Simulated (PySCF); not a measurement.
# WF₄: relaxation and vibrations of the triplet

Aim: relax WF₄ as a triplet from a hand-made see-saw geometry, check by its vibrations whether the end is a minimum, and collect its spectrum and constants.

Method: PBE, basis W def2-SVP with ECP60, F def2-SVP, scalar-relativistic core potentials, no spin–orbit coupling, density fitting; program: PySCF 2.14.0.

## (1) The system as given

5 atoms, charge 0, spin multiplicity 3.

Bond lengths: W1–F2 2.010 Å, W1–F3 2.010 Å, W1–F4 2.010 Å, W1–F5 2.010 Å. Angles: F2–W1–F3 170.0°, F2–W1–F4 86.9°, F2–W1–F5 86.9°, F3–W1–F4 86.9°, F3–W1–F5 86.9°, F4–W1–F5 104.0°.

Z-matrix (Å, degrees; charge 0 multiplicity 3):
```
W
F  1 2.0100
F  1 2.0100 2 170.00
F  1 2.0100 2 86.92 3 -52.11
F  1 2.0100 2 86.92 3 52.11
```

## (2) See-saw start, triplet: relaxation

The steps below are one call of a driver around PySCF. For each, scf.py gives the equivalent set-up of the SCF; relaxations use the driver's own optimiser. Before each start the driver seeks the lowest SCF state from one or more starting densities and follows internal instabilities, so scf.py alone need not reach the same state.

The program finds C2v symmetry in the start, which this walk keeps. Threshold on the gradient: 0.0003 Eh/bohr, with a further test on the energy change.

scf.py reads:

```python
from pyscf import gto, scf, dft
mol = gto.M(atom='''
W      0.000000     0.000000    -0.206498
F      0.000000     2.002400    -0.031298
F     -0.000000    -2.002400    -0.031298
F      1.583900    -0.000000     1.031002
F     -1.583900     0.000000     1.031002''',
    basis={'W': 'def2-SVP', 'F': 'def2-SVP'},
    ecp={'W': 'def2-SVP'},
    charge=0, spin=2)
mf = dft.UKS(mol, xc='PBE')
mf.grids.atom_grid = (50, 194)
aux = {'W': 'def2-universal-JKFIT', 'F': 'def2-universal-JKFIT'}
mf = mf.density_fit(auxbasis=aux)
mf.kernel()
```

After this run come: Hessian and properties; Leaving the saddle point; Is it a minimum? Harmonic modes.

What does the calculation give? Wanted: minimum; geometry; wavenumbers; dipole moment; highest occupied, lowest empty level; polar-tensor charge of W1; zero-point energy; atomisation energy; ⟨S²⟩.

**Answer**, as computed:

| quantity | value |
| --- | --- |
| minimum | triplet, D2 |
| geometry | W–F 1.880 Å (×4); F–W–F 86.3° (×2), F–W–F 97.8° (×2), F–W–F 158.5° (×2) |
| wavenumbers (cm⁻¹) | 57 (b2), 88 (a), 123 (b3), 176 (b1), 281 (a), 545 (b2), 665 (b3), 689 (b1), 699 (a) |
| dipole moment | 0.00 D |
| highest occupied, lowest empty level (either spin) | -5.26, -4.87 eV |
| polar-tensor charge of W1 | +2.32 e |
| zero-point energy | 19.9 kJ/mol |
| entropy at 298.15 K | 358.5 J/(mol K) |
| atomisation energy (no zero-point energy) | 2298 kJ/mol |
| ⟨S²⟩ | 2.005 |

From C2v at the start the molecule goes to a D2 minimum, after a first stop at a saddle point 2.2 kJ/mol higher, from which it was pushed off along an imaginary mode. In the infrared the band at 689 cm⁻¹ (b1, stretch) leads. The dipole vanishes although W1 carries +2.3 e by the polar tensor: the bond dipoles cancel. Most of the spin sits on W1 (Mulliken spin 1.93, against 2 for the whole molecule). Only this shape and spin were tried, so other structures or states may lie lower. The soft modes, below some 90 cm⁻¹, carry numerical noise of tens of cm⁻¹, and the entropy with them. One determinant may miss the lowest occupation of an open d or f shell. A two-component treatment could change these values noticeably.

Run times: 4 of the runs behind this (PySCF; inputs of 5 atoms) took 13 to 36 s of wall time each, on 4 threads (processor not recorded).
